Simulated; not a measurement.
# Si23BHO48 defect cell: relaxing the atoms and phonons, part 2 of 2

Aim: for Si23BHO48 defect cell, 2 runs in a chain (relaxing the atoms and phonons).

DFT r2SCAN, scalar-relativistic, plane waves, PAW. The steps go on from the part before.

## Step 3: Phonons

It takes the final geometry of step 2.

The input, input.yaml:

```yaml
crystal:
  lattice:
    - [9.8316, 0.0, 0.0]
    - [-4.9158, 8.51441536, 0.0]
    - [0.0, 0.0, 10.8182]
  atoms:
    - { symbol: H, position: [0.0638755221, -0.0050205793, 0.2526083506] }
    - { symbol: O, position: [0.1116058591, 0.9372001323, 0.2851421512] }
    - { symbol: Si, position: [-0.0126155306, 0.763440627, 0.3368506126] }
    - { symbol: B, position: [0.3164991139, 0.0313821302, 0.1320306283] }
    - { symbol: O, position: [0.8418277561, 0.7746653818, 0.3936827311] }
    - { symbol: O, position: [0.0736712925, 0.2103396336, 0.4452093294] }
    - { symbol: O, position: [0.3608670691, 0.2850123299, 0.385163676] }
    - { symbol: O, position: [0.2102922132, 0.0794640149, 0.56390118] }
    - { symbol: O, position: [0.4273196747, 0.127203666, 0.2159984416] }
    - { symbol: Si, position: [0.2391377449, 0.2387482801, 0.4989051735] }
    - { symbol: O, position: [0.2316257819, 0.0813822929, 0.0626964587] }
    - { symbol: O, position: [0.9336509119, 0.1216537107, 0.2316021293] }
    - { symbol: O, position: [0.0696034602, 0.7122795628, 0.4416775771] }
    - { symbol: Si, position: [0.4942269624, 0.2550220663, 0.3254716946] }
    - { symbol: Si, position: [-0.000604088, 0.2617303288, 0.3342598636] }
    - { symbol: O, position: [0.9253424969, 0.6346062388, 0.2271585974] }
    - { symbol: O, position: [0.3035525502, 0.8890045691, 0.1061046548] }
    - { symbol: O, position: [0.7934321863, 0.8595659065, 0.1097332543] }
    - { symbol: O, position: [0.2933009505, 0.373095787, 0.1036562118] }
    - { symbol: Si, position: [0.2309487917, 0.7370645007, 0.5010405829] }
    - { symbol: O, position: [0.3604184255, 0.7941572872, 0.3920968272] }
    - { symbol: O, position: [0.5663199348, 0.1981024886, 0.4359117517] }
    - { symbol: Si, position: [0.2457814696, 0.2376568421, 0.0012208604] }
    - { symbol: Si, position: [0.7663616995, -0.0068892891, 0.1720034669] }
    - { symbol: Si, position: [0.2673189236, 0.0034742758, 0.6693525365] }
    - { symbol: Si, position: [0.7204495346, 0.7263240729, 0.5071244743] }
    - { symbol: O, position: [0.2926952303, 0.8683040202, 0.6086274628] }
    - { symbol: O, position: [0.1291888314, 0.4234732612, 0.2719596403] }
    - { symbol: O, position: [0.7896777055, 0.8634812739, 0.6100130062] }
    - { symbol: O, position: [0.3045741029, 0.377497093, 0.6008769012] }
    - { symbol: O, position: [0.6314748968, 0.4199620269, 0.2708033574] }
    - { symbol: Si, position: [0.2648455754, 0.5043720084, 0.1680581993] }
    - { symbol: O, position: [0.6368849884, 0.9227207425, 0.280842972] }
    - { symbol: O, position: [0.0802536907, 0.1973724699, 0.9388549165] }
    - { symbol: O, position: [0.8586911633, 0.283702539, 0.3869660814] }
    - { symbol: Si, position: [0.2386683525, 0.7498874531, 0.0045000567] }
    - { symbol: Si, position: [0.7657282455, 0.4978251575, 0.165949256] }
    - { symbol: Si, position: [0.732367602, 0.730516574, -0.0004660437] }
    - { symbol: O, position: [0.0737381512, 0.7131816253, 0.9437178667] }
    - { symbol: O, position: [0.1348281164, 0.9315078344, 0.7761599919] }
    - { symbol: O, position: [0.5570548278, 0.7013035405, 0.4526663089] }
    - { symbol: O, position: [0.6950840487, 0.566796443, 0.5690872904] }
    - { symbol: O, position: [0.4316580856, 0.1344400803, 0.7287867586] }
    - { symbol: O, position: [0.7051430122, 0.5675720064, 0.0570640437] }
    - { symbol: Si, position: [0.7651367977, 0.0002963416, 0.6686434764] }
    - { symbol: O, position: [0.861493944, 0.7903502867, 0.8900427868] }
    - { symbol: Si, position: [0.4954760837, 0.7632123175, 0.3390773948] }
    - { symbol: O, position: [0.704461387, 0.0719667853, 0.5616468485] }
    - { symbol: O, position: [0.9308569624, 0.132317442, 0.7248013013] }
    - { symbol: O, position: [0.378973725, 0.3007667932, 0.8949618508] }
    - { symbol: O, position: [0.7115301073, 0.0714041622, 0.0669248461] }
    - { symbol: O, position: [0.2015960676, 0.574376954, 0.5617836941] }
    - { symbol: O, position: [0.4271963688, 0.6312374987, 0.2321764412] }
    - { symbol: O, position: [0.9334733192, 0.6368042841, 0.7239446277] }
    - { symbol: O, position: [0.2108553584, 0.5896922659, 0.0683553645] }
    - { symbol: Si, position: [0.7298402533, 0.2305558786, 0.4965156121] }
    - { symbol: O, position: [0.576492817, 0.199636959, 0.9441617626] }
    - { symbol: Si, position: [0.0006198411, 0.7673034388, 0.8334049671] }
    - { symbol: Si, position: [0.2681141704, 0.5038160083, 0.6656023921] }
    - { symbol: Si, position: [0.7693588049, 0.4994376375, 0.668045945] }
    - { symbol: O, position: [0.8006595262, 0.3675721206, 0.1071828527] }
    - { symbol: O, position: [0.3671808288, 0.7999399654, 0.8948447507] }
    - { symbol: Si, position: [0.5080851146, 0.2639777348, 0.83717882] }
    - { symbol: Si, position: [0.7409128917, 0.2320758645, 0.0032191936] }
    - { symbol: Si, position: [0.0066811058, 0.2600402752, 0.8344147209] }
    - { symbol: O, position: [0.5698894399, 0.7066017222, 0.943245142] }
    - { symbol: O, position: [0.7946259863, 0.3680188687, 0.5997936562] }
    - { symbol: O, position: [0.1401541082, 0.4230960318, 0.775169223] }
    - { symbol: O, position: [0.8731778599, 0.2873947345, 0.8967919312] }
    - { symbol: O, position: [0.6483105699, 0.424472629, 0.7816557802] }
    - { symbol: O, position: [0.6371467227, 0.9320303521, 0.778929788] }
    - { symbol: O, position: [0.4281499948, 0.6408472822, 0.7262333537] }
    - { symbol: Si, position: [0.4998589103, 0.7692626185, 0.8360087244] }
scf:
  occupations: { method: fixed }
output:
  stress: false
  eigenvalues: true
kpoints:
  mp_grid: { grid: [1, 1, 1] }
hamiltonian:
  xc: r2scan
phonons:
  supercell: [1, 1, 1]
  displaced_sites: [0, 1]
  amplitude: 0.01
```

Launch:

```bash
$ dft run input.yaml --threads 8 --pin off --max-ram 16384MiB --backend cpu --events-out ev --progress --plain --runs-dir out
```

Standard output:

```text
Warning: RAYON_NUM_THREADS=8 ignored (pool sized by the plan → 8); use --threads N
Engine: dft, x86_64-unknown-linux-gnu
Pseudopotentials: kind: paw
Pseudopotential: H, paw, valence charge 1, recommended cutoff 500 eV (meta_gga), H.paw
Pseudopotential: O, paw, valence charge 6, recommended cutoff 500 eV (meta_gga), O.paw
Pseudopotential: Si, paw, valence charge 4, recommended cutoff 500 eV (meta_gga), Si.paw
Pseudopotential: B, paw, valence charge 3, recommended cutoff 500 eV (meta_gga), B.paw
Functional definition: r2SCAN
  parameter k0 = 0.174
  parameter k1 = 0.065
  parameter a1 = 4.9479
  exchange = r2scan_x(k0 = k0, k1 = k1, a1 = a1)
  correlation = r2scan_c
Crystal: 73 atoms, lattice volume = 905.595 Å³
Basis set: ecut = 500 eV, 22965 PW (Γ), exchange–correlation on 360×360×400 points (125 copies of the dense FFT grid, shifted against one another)
Bands: 265, of which v1, the nominal top of the filled ones, is band 192 counted from 1 (191 counted from 0)
Symmetry: 1 space group operations
k-points: 1
Non-local potential: H, projectors of the file, l = 0: 2, l = 1: 1
Non-local potential: O, projectors of the file, l = 0: 2, l = 1: 2, l = 2: 1
Non-local potential: Si, projectors of the file, l = 0: 2, l = 1: 2, l = 2: 2
Non-local potential: B, projectors of the file, l = 0: 2, l = 1: 2, l = 2: 1
PAW form: soft (Blöchl's): semilocal exchange-correlation on the pseudo side does not see the compensation charge
PAW frozen core: O, regenerated for the run's functional (the file was generated under x = pbe(κ = 0.804, μ = 0.2195149727645171), c = pbe(β = 0.06672455060314922))
PAW frozen core: Si, regenerated for the run's functional (the file was generated under x = pbe(κ = 0.804, μ = 0.2195149727645171), c = pbe(β = 0.06672455060314922))
PAW frozen core: B, regenerated for the run's functional (the file was generated under x = pbe(κ = 0.804, μ = 0.2195149727645171), c = pbe(β = 0.06672455060314922))
PAW one-centre angular grid: H, 302 points (default); XC on 160 Gauss nodes
PAW one-centre angular grid: O, 302 points (default); XC on 160 Gauss nodes
PAW one-centre angular grid: Si, 302 points (default); XC on 160 Gauss nodes
PAW one-centre angular grid: B, 302 points (default); XC on 160 Gauss nodes
Initial density: superposition of atomic densities (neutral atoms: chi_scale 0, normalization atom), corrected by the library's trained network
Initial wavefunctions: pseudopotential atomic-orbital guess
Functional: x = r2scan, c = r2scan; τ floored in thin density (d = 2e-4 eV/Å³)
SCF iter   1: F=—  HF=-42252.037155 eV  |F-HF|=—  |Δ(HF+E_count)|=         —  Δρ=7.06e-3  dr2=4.49e-1  dr2_τ=6.41e0  ethr=1.77e-3  ⟨swp⟩=5.0  Hψ=1069  notcnv=0  defer=70
preconditioner: auto → Resta (q_TF=auto, 2.365 Å⁻¹)  ε∞=2.8  [insulator: Δε(μ)=6.528 eV  Ē_g=18.215 eV  n_scr=212 (ndim 8)  ℏωp=24.2 eV  f_vac=0.112  ε∞_Penn≈2.8]
SCF iter   2: F=—  HF=-42254.026454 eV  |F-HF|=—  |Δ(HF+E_count)|=    1.99e0  Δρ=4.73e-3  dr2=1.43e-1  dr2_τ=9.49e-3  ethr=1.17e-4  ⟨swp⟩=3.0  Hψ=505  notcnv=0  defer=71
SCF iter   3: F=—  HF=-42254.002411 eV  |F-HF|=—  |Δ(HF+E_count)|=   2.40e-2  Δρ=6.04e-4  dr2=2.05e-3  dr2_τ=1.31e-3  ethr=3.73e-5  ⟨swp⟩=2.0  Hψ=345  notcnv=0  defer=71
SCF iter   4: F=—  HF=-42254.002943 eV  |F-HF|=—  |Δ(HF+E_count)|=   5.32e-4  Δρ=2.52e-4  dr2=3.26e-4  dr2_τ=4.24e-5  ethr=5.33e-7  ⟨swp⟩=2.0  Hψ=393  notcnv=0  defer=71
SCF iter   5: F=—  HF=-42254.002971 eV  |F-HF|=—  |Δ(HF+E_count)|=   2.81e-5  Δρ=1.05e-4  dr2=7.11e-5  dr2_τ=1.11e-5  ethr=8.49e-8  ⟨swp⟩=2.0  Hψ=391  notcnv=0  defer=70
SCF iter   6: F=—  HF=-42254.003007 eV  |F-HF|=—  |Δ(HF+E_count)|=   3.59e-5  Δρ=3.49e-5  dr2=1.13e-5  dr2_τ=3.90e-7  ethr=1.85e-8  ⟨swp⟩=2.0  Hψ=368  notcnv=0  defer=70
SCF iter   7: F=—  HF=-42254.004081 eV  |F-HF|=—  |Δ(HF+E_count)|=   1.07e-3  Δρ=9.60e-6  dr2=7.17e-7  dr2_τ=7.67e-8  ethr=2.94e-9  ⟨swp⟩=2.0  Hψ=387  notcnv=0  defer=66
SCF iter   8: F=—  HF=-42254.004081 eV  |F-HF|=—  |Δ(HF+E_count)|=   1.33e-7  Δρ=4.15e-6  dr2=1.13e-7  dr2_τ=1.39e-8  ethr=1.87e-10  ⟨swp⟩=2.0  Hψ=391  notcnv=0  defer=66
SCF iter   9: F=—  HF=-42254.004081 eV  |F-HF|=—  |Δ(HF+E_count)|=   1.73e-8  Δρ=8.72e-7  dr2=5.08e-9  dr2_τ=7.34e-10  ethr=2.94e-11  ⟨swp⟩=2.0  Hψ=385  notcnv=0  defer=66
SCF iter  10: F=-42254.004081 eV  HF=-42254.004081 eV  |F-HF|=9.46e-11  |Δ(HF+E_count)|=   2.43e-9  Δρ=2.03e-7  dr2=3.63e-10  dr2_τ=3.89e-11  ethr=1.00e-12  ⟨swp⟩=18.0  Hψ=2041  notcnv=0
SCF 1 converged in 10 iterations: F = -42254.004081 eV  dr2 = 3.63e-10
[... 6 lines left out ...]
SCF 2 converged in 2 iterations: F = -42254.004081 eV  dr2 = 1.03e-10
[... 10 lines left out ...]
SCF 3 converged in 8 iterations: F = -42254.002567 eV  dr2 = 3.54e-11
[... 7 lines left out ...]
SCF 4 converged in 5 iterations: F = -42254.002649 eV  dr2 = 4.57e-11
[... 10 lines left out ...]
SCF 5 converged in 8 iterations: F = -42254.003254 eV  dr2 = 1.64e-11
[... 7 lines left out ...]
SCF 6 converged in 5 iterations: F = -42254.003330 eV  dr2 = 1.32e-11
[... 9 lines left out ...]
SCF 7 converged in 7 iterations: F = -42254.003730 eV  dr2 = 8.12e-11
[... 7 lines left out ...]
SCF 8 converged in 5 iterations: F = -42254.003692 eV  dr2 = 9.41e-12
[... 10 lines left out ...]
SCF 9 converged in 8 iterations: F = -42254.002304 eV  dr2 = 6.47e-11
[... 7 lines left out ...]
SCF 10 converged in 5 iterations: F = -42254.002230 eV  dr2 = 7.01e-11
[... 10 lines left out ...]
SCF 11 converged in 8 iterations: F = -42254.002019 eV  dr2 = 2.72e-11
[... 8 lines left out ...]
SCF 12 converged in 6 iterations: F = -42254.001989 eV  dr2 = 1.02e-11
[... 10 lines left out ...]
SCF 13 converged in 8 iterations: F = -42254.003369 eV  dr2 = 4.70e-11
[... 7 lines left out ...]
SCF 14 converged in 5 iterations: F = -42254.003350 eV  dr2 = 8.64e-11
SCF converged after 2 iterations
Free energy (F): -42254.004081 eV
Harris-Foulkes:  -42254.004081 eV  (|F-HF|=1.02e-10)
Internal energy: -42254.004081 eV  (E = F + TS)
E sigma→0 (E₀):  -42254.004081 eV
Fermi energy:    2.089399 eV
--- Per-component energies (eV) ---
  E_band       = -1957.690680
  E_kinetic    = 9735.646677
  E_local      = -23674.513489  (includes V_loc(G=0)·N_el)
  E_nonlocal   = 2822.285813
  E_hartree    = 8512.375329
  E_xc         = -4788.670780
  E_vxc        = -6356.354354  (∫ρ·V_xc dr)
  E_paw        = -19765.721425  (= ΣΔE_a)
  E_vpaw       = -1909.100213  (= ΣTr[D̂ρ^β])
  E_aug_tail   = 0.050051  (compensation charges beyond the density's cutoff)
  E_vtau       = 399.543949  (kinetic-family band-sum trace: ∫τ·v_τ [+ j·A + Jᵃ·Aᵃ] dr)
  E_ewald      = -15092.146693
  E_core_change = -3.309565  (= ΣΔE_core)
  E_smearing   = -0.000000  (= −TS)
  E_closure    = -0.000000  (closes the sum)
  Σ components = -42254.004081   (vs F -42254.004081, Δ=0.00e0)
--- Forces (eV/Å), atoms counted from 1 ---
  atom   1  H     -0.00213925    -0.00370565     0.00135890
  atom   2  O      0.00185858    -0.00081068     0.00131590
  atom   3  Si    -0.00154933     0.00192753    -0.00194424
  atom   4  B      0.00118375     0.00210768     0.00081801
  atom   5  O     -0.00024860     0.00065237    -0.00000370
  atom   6  O      0.00018362    -0.00064074    -0.00066162
  atom   7  O      0.00008350    -0.00047364     0.00038976
  atom   8  O     -0.00044080     0.00162786    -0.00053554
  atom   9  O      0.00000855    -0.00082276    -0.00184523
  atom  10  Si    -0.00018551     0.00059134     0.00182145
  atom  11  O     -0.00097933     0.00063009    -0.00064116
  atom  12  O     -0.00017131    -0.00039474    -0.00055372
  atom  13  O     -0.00107676    -0.00045357     0.00009965
  atom  14  Si     0.00106829     0.00166825     0.00196215
  atom  15  Si    -0.00042422     0.00137294     0.00014961
  atom  16  O     -0.00026315    -0.00004103     0.00079845
  atom  17  O     -0.00070317    -0.00129588    -0.00003818
  atom  18  O      0.00041542     0.00010523     0.00048040
  atom  19  O      0.00052552    -0.00005271    -0.00037516
  atom  20  Si    -0.00002731     0.00051155     0.00022225
  atom  21  O      0.00043904     0.00021080    -0.00073131
  atom  22  O     -0.00089977     0.00013228    -0.00133361
  atom  23  Si    -0.00070497     0.00114032    -0.00144860
  atom  24  Si     0.00116665    -0.00073972     0.00092554
  atom  25  Si     0.00119412    -0.00076152    -0.00006022
  atom  26  Si    -0.00081563    -0.00034069     0.00113656
  atom  27  O      0.00023205     0.00018448     0.00025915
  atom  28  O     -0.00025846    -0.00011863     0.00060838
  atom  29  O     -0.00011200    -0.00020361     0.00049979
  atom  30  O     -0.00005464    -0.00118488    -0.00124319
  atom  31  O     -0.00064947    -0.00104731     0.00048572
  atom  32  Si    -0.00065638     0.00035638    -0.00053063
  atom  33  O      0.00059811     0.00065208    -0.00056171
  atom  34  O      0.00110402    -0.00123511     0.00080852
  atom  35  O      0.00057094     0.00005035    -0.00019785
  atom  36  Si     0.00051954     0.00073370    -0.00053882
  atom  37  Si    -0.00025478     0.00151526    -0.00068755
  atom  38  Si     0.00000479    -0.00097209    -0.00180938
  atom  39  O      0.00004623    -0.00040026    -0.00025892
  atom  40  O      0.00003854     0.00021516    -0.00002086
  atom  41  O      0.00031509    -0.00021168    -0.00020951
  atom  42  O     -0.00017181     0.00028950    -0.00054258
  atom  43  O     -0.00006618    -0.00018833     0.00026525
  atom  44  O      0.00062174    -0.00020758     0.00135662
  atom  45  Si     0.00003344    -0.00057495    -0.00007885
  atom  46  O      0.00007751    -0.00007747    -0.00011262
  atom  47  Si     0.00003320    -0.00046376     0.00021213
  atom  48  O     -0.00033818     0.00050214    -0.00048558
  atom  49  O      0.00013729     0.00017981     0.00013177
  atom  50  O     -0.00060697    -0.00021333     0.00101625
  atom  51  O      0.00020673    -0.00029295     0.00022726
  atom  52  O      0.00005206    -0.00002074     0.00023728
  atom  53  O     -0.00021863    -0.00006456    -0.00027687
  atom  54  O      0.00004061     0.00022763     0.00001827
  atom  55  O      0.00045832    -0.00051275     0.00008836
  atom  56  Si     0.00081177    -0.00035759     0.00148992
  atom  57  O      0.00107146     0.00019466    -0.00051165
  atom  58  Si     0.00036996     0.00053754     0.00041973
  atom  59  Si    -0.00063822     0.00101859     0.00043595
  atom  60  Si    -0.00010182     0.00060270     0.00003640
  atom  61  O     -0.00072601    -0.00033874     0.00016300
  atom  62  O     -0.00015088     0.00004573     0.00074597
  atom  63  Si    -0.00011043    -0.00022587    -0.00012911
  atom  64  Si    -0.00028395     0.00006986    -0.00093386
  atom  65  Si    -0.00059532     0.00056966    -0.00083780
  atom  66  O      0.00062769    -0.00003002     0.00048626
  atom  67  O      0.00002249    -0.00037196    -0.00065201
  atom  68  O      0.00036189    -0.00031255     0.00023229
  atom  69  O      0.00003551    -0.00027105     0.00020546
  atom  70  O      0.00011767    -0.00010193    -0.00027611
  atom  71  O      0.00038501     0.00040094    -0.00024781
  atom  72  O     -0.00008485    -0.00018841    -0.00061563
  atom  73  Si    -0.00030694    -0.00029694     0.00004247
  max |Σ_I F_I| component: 1.96e-5 eV/Å
--- Band table (eV) ---
[... 1 line left out ...]
--- Phonons: 12 displaced members + reference (amplitude 0.01 Å, Σ member SCF iterations 78) ---
  symmetry images taken by strict's conditions (phonons.symmetry_images: auto; settled by no image being taken that strict refuses)
  force constants formed among 2 of 73 sites (H 0, O 1); the other 71 at rest. The modes move the named sites alone.
  the frequencies, the zero-point energy and the sums are of the block with the acoustic sum rule laid on its rows. Row sums over every site: 3.6e-4 eV/Å² at the most
  transpose residual: 7.9e-3 eV/Å²
  largest component of a force at the reference: 3.7e-3 eV/Å on a named site, 2.1e-3 eV/Å on a site at rest
  frequencies among the named sites at Γ of the cell (cm⁻¹): 248.63 285.66 426.35 747.20 968.50 3734.23
  unstable modes among the named sites: 0
  frequencies as built, with no sum rule (cm⁻¹): 248.61 285.66 426.36 747.20 968.50 3734.22
  zero-point energy: 0.397404 eV/cell   skipped modes (ω ≤ 0): 0
  not written: the harmonic force-constant file, the file of eigenvectors (these modes' are written with the force constants), the density of states and the dispersion, which are of every site
```

It took 2.5 min on 8 threads of Intel Xeon Platinum 8488C (Sapphire Rapids), shared host; peak memory 4 GiB.

## Step 4: Results

This closing draws on all 2 parts.

```
step  energy (eV)  gap on the mesh (eV)     time
   2   -42254.004                  6.50  2.3 min
```

| quantity | value |
| --- | --- |
| local modes (step 3) | 249, 286, 426, 747, 968, 3734 cm⁻¹ |

What this shows: The modes of step 3 move 2 of the 73 atoms alone, the rest held, so they are local, harmonic estimates and the soft ones are least sound.

These are semilocal Kohn-Sham gaps, which aren't the measured quantity. Such gaps usually fall short of the measured ones.
